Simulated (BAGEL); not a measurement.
# triplet GaCl at 5 levels

Wanted: a comparison of 5 runs (UHF/3-21G, ROHF/6-31G*, UHF/6-31G*, ROHF/cc-pVTZ, CASPT2(10,8)/6-31G*) of triplet GaCl. 

The calculation is run with BAGEL 1.2.2.

18 further runs of the same task are left out: 6 that didn't finish, 12 set aside as unsound or not needed.

### Step 1. Starting point

GaCl has 2 atoms, charge 0, and is taken as a triplet. As SMILES of the parent species, `[Cl][Ga]`. The shape comes from GFN2-xTB, which is rough for such elements, and wasn't checked as a minimum. That shape belongs to the parent species and isn't relaxed for this state.

Bond lengths: Cl1–Ga2 2.169 Å.

### Step 2. A single-point energy at UHF/3-21G (density fitting with qzvpp-jkfit) (run 1)

hf.json reads:

```json
{ "bagel": [

{
  "title": "molecule",
  "basis": "3-21g",
  "df_basis": "qzvpp-jkfit",
  "angstrom": true,
  "geometry": [
    { "atom": "Cl", "xyz": [    0.000000,    0.000000,    0.000000 ] },
    { "atom": "Ga", "xyz": [    0.000000,    0.000000,    2.168600 ] }
  ]
},
{
  "title": "uhf",
  "nopen": 2
},
{
  "title": "print",
  "file": "orbitals.molden",
  "orbitals": true
}

]}
```

Run with:

```
$ BAGEL_NUM_THREADS=1 BAGEL hf.json > hf.out
```

Output:

```text
* using 1 threads per process

  ===============================================================
  ===============================================================

  *** Geometry ***

  { "atom" : "Cl", "xyz" : [      0.000000,      0.000000,      0.000000 ] },
  { "atom" : "Ga", "xyz" : [      0.000000,      0.000000,      4.098060 ] },

  Number of auxiliary basis functions:      394

  Since a DF basis is specified, we compute 2- and 3-index integrals:
    o Being stored without compression. Storage requirement is 0.004 GB

  Number of basis functions:       35
  Number of electrons      :       48

    * METHOD: MOLECULE                             0.10

  *** Open-shell HF ***

  === Nuclear Repulsion ===
   128.5974315333

      * DIIS with orbital gradients will be used.

  === UHF iteration (3-21g) ===
      0      -2371.05505001          0.01549978           0.03
      1      -2371.09279821          0.00702524           0.03
      2      -2371.09954991          0.00304506           0.03
      3      -2371.10101712          0.00134256           0.03
      4      -2371.10190942          0.00032421           0.03
      5      -2371.10201309          0.00013045           0.03
      6      -2371.10202833          0.00002416           0.03
      7      -2371.10202898          0.00000637           0.03
      8      -2371.10202903          0.00000144           0.03
      9      -2371.10202903          0.00000034           0.03
     10      -2371.10202903          0.00000008           0.03
     11      -2371.10202903          0.00000001           0.03
     12      -2371.10202903          0.00000001           0.03
    * SCF iteration converged.

    * S^2 (UHF) is 2.0033

    * Permanent dipole moment:
           (    0.000000,    -0.000000,    -1.442560) a.u.

    * METHOD: UHF                                  0.51

    * METHOD: PRINT                                0.00

  ===============================================================
```

Wall time 0.74 s (1 thread of Arm Neoverse V1, shared host).

### Step 3. A single-point energy at ROHF/6-31G(d) (density fitting with qzvpp-jkfit, spherical functions) (run 2)

job.json reads:

```json
{ "bagel" : [

{
  "title" : "molecule",
  "basis" : "6-31gs.json",
  "df_basis" : "qzvpp-jkfit",
  "angstrom" : true,
  "geometry" : [
    { "atom" : "Cl", "xyz" : [    0.000000,    0.000000,    0.000000 ] },
    { "atom" : "Ga", "xyz" : [    0.000000,    0.000000,    2.168600 ] }
  ]
},
{
  "title" : "rohf",
  "nopen" : 2
},
{
  "title" : "print",
  "file" : "orbitals.molden",
  "orbitals" : true
}

]}
```

The basis set 6-31G* is read from a file made from the Basis Set Exchange's data (not shown).

Run with:

```
$ BAGEL_NUM_THREADS=1 BAGEL job.json > job.out
```

Output:

```text
* using 1 threads per process

  ===============================================================
  ===============================================================

  *** Geometry ***

  { "atom" : "Cl", "xyz" : [      0.000000,      0.000000,      0.000000 ] },
  { "atom" : "Ga", "xyz" : [      0.000000,      0.000000,      4.098060 ] },

  Number of auxiliary basis functions:      394

  Since a DF basis is specified, we compute 2- and 3-index integrals:
    o Being stored without compression. Storage requirement is 0.008 GB

  Number of basis functions:       50
  Number of electrons      :       48

    * METHOD: MOLECULE                             0.13

  *** Open-shell HF ***

  === Nuclear Repulsion ===
   128.5974315333

      * DIIS with orbital gradients will be used.

  === ROHF iteration (6-31gs.json) ===
      0      -2382.34071012          0.02144334           0.05
      1      -2382.39805954          0.01449229           0.05
      2      -2382.41192321          0.00986587           0.05
      3      -2382.41728952          0.00168757           0.05
      4      -2382.41872672          0.00095853           0.05
      5      -2382.41932723          0.00018465           0.05
      6      -2382.41948707          0.00005790           0.05
      7      -2382.41948466          0.00001268           0.05
      8      -2382.41948808          0.00000467           0.05
      9      -2382.41948845          0.00000133           0.05
     10      -2382.41948857          0.00000047           0.05
     11      -2382.41948860          0.00000013           0.05
     12      -2382.41948857          0.00000004           0.05
     13      -2382.41948857          0.00000002           0.05
     14      -2382.41948857          0.00000001           0.05
    * SCF iteration converged.

    * S^2 (ROHF) is 2.0000

    * Permanent dipole moment:
           (    0.000000,    -0.000000,    -1.064549) a.u.

    * METHOD: ROHF                                 0.88

    * METHOD: PRINT                                0.01

  ===============================================================
```

Wall time 1.1 s (1 thread of Arm Neoverse V1, shared host).

Runs 3 to 4 aren't shown in full; the table further down has their settings and results.

### Step 4. The energy at CASPT2(10,8)/6-31G(d) (density fitting with qzvpp-jkfit, spherical functions) (run 5)

job.json, as its differences from that of step 3:

```diff
@@ -13,4 +13,13 @@
 {
-  "title" : "rohf",
-  "nopen" : 2
+  "title" : "hf"
+},
+{
+  "title" : "casscf",
+  "nstate" : 1,
+  "nact" : 8,
+  "nclosed" : 19,
+  "charge" : 0,
+  "nspin" : 2,
+  "maxiter" : 200,
+  "natocc" : true
 },
@@ -20,2 +29,11 @@
   "orbitals" : true
+},
+{
+  "title" : "smith",
+  "method" : "caspt2",
+  "ms" : true,
+  "xms" : true,
+  "sssr" : true,
+  "shift" : 0.0,
+  "ncore" : 14
 }
```

The basis set 6-31G* is read from a file made from the Basis Set Exchange's data (not shown).

Run with:

```
$ BAGEL_NUM_THREADS=1 BAGEL job.json > job.out
```

Output:

```text
* using 1 threads per process

  ===============================================================
  ===============================================================

  *** Geometry ***

  { "atom" : "Cl", "xyz" : [      0.000000,      0.000000,      0.000000 ] },
  { "atom" : "Ga", "xyz" : [      0.000000,      0.000000,      4.098060 ] },

  Number of auxiliary basis functions:      394

  Since a DF basis is specified, we compute 2- and 3-index integrals:
    o Being stored without compression. Storage requirement is 0.008 GB

  Number of basis functions:       50
  Number of electrons      :       48

    * METHOD: MOLECULE                             0.13

  *** RHF ***

  === Nuclear Repulsion ===
   128.5974315333

      * DIIS with orbital gradients will be used.

[... 6 lines left out ...]
    * SCF iteration converged.
[... 1 line left out ...]
    * Permanent dipole moment:
[... 22 lines left out ...]
    * Second-order optimization converged. *
[... 11 lines left out ...]
     * ci vector, state   0, <S^2> = 2.0000
[... 7 lines left out ...]
  === SMITH program ===

    * freezing 14 orbitals

    * Approximate memory requirement for SMITH calulation per MPI process:
      o Storage requirement for T-amplitude, lambda, and residual is 0.00 GB
      o Storage requirement for MO integrals is 0.00 GB
    * Calculating and saving rdm4f

    * Zeroth order energy : state  0       -5.3824626930

    * CASPT2 iteration is performed using redundant basis

      ---- iteration ----

        0    -0.30451529     0.00766984      0.07
        1    -0.30598143     0.00124594      0.07
        2    -0.30605355     0.00016933      0.07
        3    -0.30605544     0.00004144      0.07
        4    -0.30605557     0.00000775      0.07
        5    -0.30605558     0.00000161      0.07
        6    -0.30605558     0.00000035      0.07

      -------------------

    * CASPT2 energy : state  0    -2382.7557138942
        reference weight              0.9255836920

    * METHOD: SMITH                                1.42

  ===============================================================
```

Wall time 6.3 s (1 thread of Arm Neoverse V1, shared host); peak memory 0.16 GiB.

### Step 5. Overview of the runs

```
run                                                                        level  iteration cap  active rule   energy (Eh)  dipole moment (D)   ⟨S²⟩  wall time
  1                                 UHF/3-21G (density fitting with qzvpp-jkfit)              –            –  -2371.102029               3.67  2.003     0.74 s
  2          ROHF/6-31G* (density fitting with qzvpp-jkfit, spherical functions)              –            –  -2382.419489               2.71  2.000      1.1 s
  3           UHF/6-31G* (density fitting with qzvpp-jkfit, spherical functions)              –            –  -2382.421496               2.65  2.006      1.2 s
  4                              ROHF/cc-pVTZ (density fitting with qzvpp-jkfit)              –            –  -2382.781207               2.29  2.000      1.8 s
  5  CASPT2(10,8)/6-31G* (density fitting with qzvpp-jkfit, spherical functions)            200      valence  -2382.755714                  –      –      6.3 s
```

### Step 6. Results

| quantity | value |
| --- | --- |
| run 5: total energy | -2382.75571 Eh |

In words: Over runs 1, 2, 3, 4 the dipole moment (its size) runs from 2.29 D (ROHF/cc-pVTZ) to 3.67 D (UHF/3-21G). The two ends differ in method and basis. All runs together took 11 s, the longest 6.3 s.
